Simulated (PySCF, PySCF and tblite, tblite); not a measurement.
# C₉H₁₂O₂S: conformers and averaged spectra, part 2 of 2

PySCF and tblite. Atoms count from 0.

## 7. Single-point energy, conformer 2: PBE0/def2-SVP

The job: settings as JSON, then the geometry in Å.

```
{"job": {"xc": "PBE0", "basis": "def2-SVP", "kind": "sp"}, "charge": 0, "multiplicity": 1}
C     -1.992961    -1.375080    -0.100761
C     -2.100949     0.113974    -0.341678
C     -2.032719     0.958283     0.911149
S     -0.726961     0.620400    -1.455385
O     -0.768138    -0.216925    -2.626490
O     -0.807317     2.045748    -1.645726
C      0.790826     0.256799    -0.556288
C      1.339853     1.224503     0.262886
C      2.494867     0.935451     0.970961
C      3.084609    -0.313361     0.850395
C      2.532681    -1.272007     0.014791
C      1.377722    -0.986333    -0.694787
H     -1.906773    -1.890182    -1.054520
H     -2.873756    -1.746342     0.419925
H     -1.114669    -1.600841     0.501784
H     -2.990231     0.352344    -0.926738
H     -2.917116     0.806861     1.527346
H     -1.973310     2.008679     0.636323
H     -1.153691     0.697934     1.498501
H      0.867802     2.192724     0.316122
H      2.935942     1.683187     1.612602
H      3.985048    -0.537215     1.403029
H      3.003163    -2.238398    -0.086023
H      0.934343    -1.700439    -1.370486
```

The log of the run:

```text
coarse grid: 21016 points
cycle   1  E = -897.1732950625  dE =  2.551e+00  |g| = 1.150e+00  |ddm| = 5.952e+00
cycle   2  E = -896.4888501770  dE =  6.844e-01  |g| = 2.221e+00  |ddm| = 4.054e+00
cycle   3  E = -897.4219347829  dE = -9.331e-01  |g| = 2.377e-01  |ddm| = 3.028e+00
cycle   4  E = -897.4345745871  dE = -1.264e-02  |g| = 9.804e-02  |ddm| = 4.198e-01
cycle   5  E = -897.4367714502  dE = -2.197e-03  |g| = 3.735e-02  |ddm| = 1.390e-01
cycle   6  E = -897.4371536669  dE = -3.822e-04  |g| = 6.311e-03  |ddm| = 4.575e-02
cycle   7  E = -897.4371638200  dE = -1.015e-05  |g| = 1.687e-03  |ddm| = 9.971e-03
cycle   8  E = -897.4371645278  dE = -7.078e-07  |g| = 2.811e-04  |ddm| = 2.674e-03
final grid: 199504 points
cycle   9  E = -897.5568959277  dE = -4.455e-05  |g| = 1.174e-02  |ddm| = 5.843e-02
cycle  10  E = -897.5568629760  dE =  3.295e-05  |g| = 1.692e-02  |ddm| = 3.461e-02
cycle  11  E = -897.5569288402  dE = -6.586e-05  |g| = 2.787e-03  |ddm| = 2.241e-02
cycle  12  E = -897.5569304210  dE = -1.581e-06  |g| = 3.439e-04  |ddm| = 3.202e-03
cycle  13  E = -897.5569304433  dE = -2.229e-08  |g| = 1.867e-04  |ddm| = 6.984e-04
cycle  14  E = -897.5569304527  dE = -9.348e-09  |g| = 4.470e-05  |ddm| = 2.708e-04
cycle  15  E = -897.5569304532  dE = -5.114e-10  |g| = 9.515e-06  |ddm| = 6.304e-05
converged SCF energy = -897.5569304532
```

Wall time 30 s (1 thread of Arm Neoverse V2, shared host); peak memory 0.92 GiB.

Key values: HOMO -7.80 eV, LUMO -1.13 eV; dipole 5.08 D.

## 8. Averages: properties at B97-2/6-31G*

The job: settings as JSON, then the geometry in Å.

```
{"job": {"study": "conf", "smiles": "CC(C)S(=O)(=O)c1ccccc1", "search": {"seed": 4058, "n_embed": 90, "ff_keep": 18, "window": 3.0, "nmax": 10, "temps": [250, 273.15, 298.15, 323.15, 373.15], "t_ref": 298.15, "order": 0.002}, "level": {"nmr": {"xc": "B97-2", "basis": "6-31G*"}, "sp": {"xc": "PBE0", "basis": "def2-SVP"}}, "kind": "conf"}, "charge": 0, "multiplicity": 1}
C     -1.618169     0.062446     1.253006
C     -1.772748    -0.601249    -0.096862
C     -3.195386    -0.603404    -0.615790
S     -0.797421     0.370644    -1.315461
O     -0.855826    -0.307461    -2.584494
O     -1.235162     1.740908    -1.265917
C      0.896343     0.286101    -0.706868
C      1.434913     1.359773    -0.025066
C      2.727107     1.269189     0.465995
C      3.459434     0.108525     0.271223
C      2.911033    -0.960626    -0.420637
C      1.619783    -0.872661    -0.913766
H     -1.893756     1.111199     1.164959
H     -0.588913     0.001087     1.601640
H     -2.264372    -0.409137     1.991182
H     -1.338844    -1.600909    -0.116469
H     -3.569964     0.417586    -0.642243
H     -3.844542    -1.206171     0.016712
H     -3.212787    -1.000786    -1.627985
H      0.837812     2.249875     0.095717
H      3.162749     2.102072     0.996834
H      4.466322     0.038748     0.655178
H      3.489898    -1.858186    -0.577877
H      1.170761    -1.677799    -1.474027
```

The log of the run:

```text
conformer  sym    E(xTB)   E(DFT)   G(298.15 K)  weight  dipole/D
    1     C1      0.275    0.000    0.000   0.8730    4.873
    2     Cs      0.000    0.331    1.142   0.1270    5.076

mean shielding (ppm) by class
class atoms           250 K   273.15 K   298.15 K   323.15 K   373.15 K
  0 C  0,2          180.175    180.158    180.141    180.125    180.099
  1 C  1            137.739    137.734     137.73    137.726     137.72
  2 S  3            248.808    248.788    248.769    248.752    248.722
  3 O  4,5          188.314    188.256      188.2     188.15    188.063
  4 C  6             61.745     61.778     61.811      61.84     61.889
  5 C  7,11          74.873     74.858     74.843      74.83     74.808
  6 C  8,10          75.591     75.594     75.596     75.598     75.602
  7 C  9             71.489     71.487     71.485     71.483      71.48
  8 H  12,13,14      31.332     31.333     31.334     31.334     31.335
  9 H  15            29.738     29.736     29.735     29.734     29.731
 10 H  19,23         24.735     24.735     24.735     24.735     24.735
 11 H  20,22          24.97      24.97      24.97      24.97      24.97
 12 H  21            24.919     24.919     24.919     24.919     24.919
```

Run time: 2.9 min. Hardware: 1 thread of Arm Neoverse V2, shared host. This counts the runs that the step sums up.

The search (ETKDG and KDG, MMFF94s, GFN2-xTB) embedded 90 structures, kept 2 distinct ones after the force field and 2 after xTB; 2 were carried on (window 3.0 kcal/mol at the search's own energies). Energies: PBE0/def2-SVP with D3(BJ).

Conformer by conformer (298 K):

```
no.  group  mirror pair  ΔE xTB  ΔE DFT    ΔG  weight (%)  μ (D)  C0–C1–S3–O4 (°)  O4–S3–C6–C7 (°)     A, B, C (GHz)
  1     C1          yes    0.28    0.00  0.00        87.3   4.87              176              143  1.64, 0.57, 0.54
  2     Cs           no    0.00    0.33  1.14        12.7   5.08               53              154  1.36, 0.62, 0.62
```

Energies in kcal/mol. ΔG holds xTB vibrations and rotation, symmetry numbers and mirror pairs.

Weights (%) by temperature:

```csv
no.,250 K,273 K,298 K,323 K,373 K
1,88.9,88.1,87.3,86.6,85.3
2,11.1,11.9,12.7,13.4,14.7
```

Other ways of weighting, at the same temperature:

```
                                  scheme    1   2  mean μ (D)
                         DFT free energy   87  13        4.90
            DFT energy, symmetry counted   78  22        4.92
                        DFT energy alone   64  36        4.95
            xTB energy, symmetry counted   56  44        4.96
                         xTB free energy   71  29        4.93
                   lowest conformer only  100   0        4.87
                           equal weights   50  50        4.97
conformers found from three starts alone  100   0        4.87
```

Shifts against references run at the same level (¹⁷O H2O 323.6, ¹H TMS 32.53, ¹³C TMS 195.5 ppm of shielding), by class of atoms, at 298 K:

```csv
atoms,environment,no. 1,no. 2,average
C6,aromatic carbon bearing sulfur,134.2,130.2,133.7
C9,aromatic CH,124.0,124.2,124.0
"C7, C11",aromatic CH,120.4,122.2,120.6
"C8, C10",aromatic CH,119.9,119.6,119.9
C1,sp3 CH bonded to S,57.7,58.2,57.7
"C0, C2",methyl carbon,15.1,17.2,15.3
"H19, H23",hydrogen on an aromatic CH,7.79,7.81,7.80
H21,hydrogen on an aromatic CH,7.61,7.63,7.61
"H20, H22",hydrogen on an aromatic CH,7.56,7.57,7.56
H15,hydrogen on an sp3 CH bonded to S,2.77,2.95,2.80
"H12, H13, H14 and 3 more",hydrogen on a methyl carbon,1.21,1.12,1.20
S3,sulfone sulfur,249 (σ),247 (σ),249 (σ)
"O4, O5",S=O oxygen,134.6,141.5,135.4
```

Effective distances for nuclear Overhauser effects, ⟨r⁻⁶⟩^(−1/6) over all pairs of two classes (Å): H20···H21 2.46; H12···H15 2.63; H19···H20 2.79; H15···H19 3.23; H12···H19 3.82.

## 9. Results

This closing draws on all 2 parts.

| quantity | value |
| --- | --- |
| conformers | 2; the first in weight is no. 1 (C1), 87 % at 298 K |
| root-mean-square dipole | 4.90 D |
| averaged ¹³C shifts (B97-2/6-31G*) | 133.7, 124.0, 120.6, 119.9, 57.7, 15.3 ppm |
| averaged ¹H shifts (B97-2/6-31G*) | 7.80, 7.61, 7.56, 2.80, 1.20 ppm |

**Reading.** Conformer 1 leads with 87 % at 298 K, and its share goes from 89 % at 250 K to 85 % at 373 K. xTB puts no. 2 lowest, DFT no. 1. Among conformers over 5 %, C6 differs by 4.0 ppm, while the average moves by 0.1 ppm from 250 to 373 K.
